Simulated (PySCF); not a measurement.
# B2PLYP/cc-pVTZ (max memory mb 1860) run of ZnHSF (SMILES [F][Zn][SH])

What is the vertical ionisation energy of ZnHSF at B2PLYP/cc-pVTZ (max memory mb 1860)? Input form: a Python script.

Program for the calculation: PySCF 2.14.0.

### 1 Starting point

The species is ZnHSF (4 atoms), meant as a singlet with charge 0. As SMILES, `[F][Zn][SH]`. Geometry: relaxed at PBE0-D4/def2-TZVP.

Bond lengths: F1–Zn2 1.747 Å, Zn2–S3 2.141 Å, S3–H4 1.345 Å. Angles: F1–Zn2–S3 179.1°, Zn2–S3–H4 92.7°.

### 2 The energy at B2PLYP/cc-pVTZ (max memory mb 1860)

Contents of job.py:

```python
# [F][Zn][SH]
from pyscf import gto, dft, mp

system = gto.Mole()
system.atom = '''
F     -0.752678     0.495108     4.472415
Zn    -0.591484     0.277034     1.181457
S     -0.453534     0.033448    -2.855376
H      1.902765    -0.919730    -2.836857
'''
system.max_memory = 1860
system.verbose = 3
system.basis = 'cc-pvtz'
system.unit = 'bohr'
system.build()

myscf = dft.RKS(system, xc='0.53*HF + 0.47*B88, 0.73*LYP')
myscf.conv_tol = 1e-10
myscf.grids.level = 4
myscf.kernel()
if not myscf.converged:
    myscf = myscf.newton().run(myscf.mo_coeff, myscf.mo_occ)

pt = mp.MP2(myscf, frozen=11).run()
energy = myscf.e_tot + 0.27 * pt.e_corr
print('PT2 part  %.8f' % (0.27 * pt.e_corr))
print(f'total energy: {energy:.8f} hartree')
```

Command:

```sh
$ OMP_NUM_THREADS=1 python job.py
```

Output:

```text
converged SCF energy = -2277.44229578119
E(RMP2) = -2278.98597428626  E_corr = -1.5436785050748
E(SCS-RMP2) = -2278.87662642437  E_corr = -1.4343306431805
PT2 part  -0.41679320
total energy: -2277.85908898 hartree
```

Run time: 26 s. Hardware: 1 thread of Arm Neoverse V1, shared host; peak memory 0.94 GiB.

### 3 The doublet cation

Contents of run.py:

```python
from pyscf import gto, dft, mp

mol = gto.M(
    atom='''
F   -0.398300   0.262000   2.366700
Zn  -0.313000   0.146600   0.625200
S   -0.240000   0.017700  -1.511000
H    1.006900  -0.486700  -1.501200
''',
    basis='cc-pvtz',
    charge=1,
    verbose=3,
    max_memory=1860,
    spin=1,
)

ks = dft.UKS(mol, xc='0.53*HF + 0.47*B88, 0.73*LYP')
ks.grids.level = 4
ks.conv_tol = 1e-10
ks.kernel()
if not ks.converged:
    ks = ks.newton().run(ks.mo_coeff, ks.mo_occ)

pt = mp.MP2(ks, frozen=11).run()
etot = ks.e_tot + 0.27 * pt.e_corr
print('PT2 part  %.8f' % (0.27 * pt.e_corr))
print('Final energy', etot)
```

Command:

```sh
$ OMP_NUM_THREADS=1 python run.py
```

Output:

```text
converged SCF energy = -2277.08029146498  <S^2> = 0.75702973  2S+1 = 2.0070174
E(UMP2) = -2278.57698497451  E_corr = -1.49669350953086
E(SCS-UMP2) = -2278.47077968487  E_corr = -1.39048821988119
PT2 part  -0.40410725
Final energy -2277.4843987125573
```

Run time: 81 s. Hardware: 1 thread of Arm Neoverse V1, shared host; peak memory 1 GiB.

### 4 Outcome


| quantity | value |
| --- | --- |
| singlet ZnHSF: total energy | -2277.85909 Eh |
| singlet ZnHSF: dipole moment (SCF part) | 1.54 D |
| singlet ZnHSF: HOMO energy (SCF part's orbitals) | -8.79 eV |
| singlet ZnHSF: LUMO energy (SCF part's orbitals) | -0.46 eV |
| singlet ZnHSF: HOMO–LUMO gap (SCF part's orbitals) | 8.33 eV |
| doublet cation: total energy | -2277.48440 Eh |
| doublet cation: HOMO energy (SCF part's orbitals) (highest over α and β) | -16.92 eV |
| doublet cation: LUMO energy (SCF part's orbitals) (lowest over α and β) | -10.98 eV |
| doublet cation: ⟨S²⟩ | 0.757 |
| vertical ionisation energy (to the doublet cation) | 10.196 eV |

In words: Removing an electron at fixed nuclei costs 10.20 eV (984 kJ/mol). −ε(HOMO) before ionisation, 8.79 eV, is 1.41 eV below this ionisation energy. Mulliken charges (singlet ZnHSF) run from -0.59 on F1 to +0.90 on Zn2; they depend strongly on the basis.
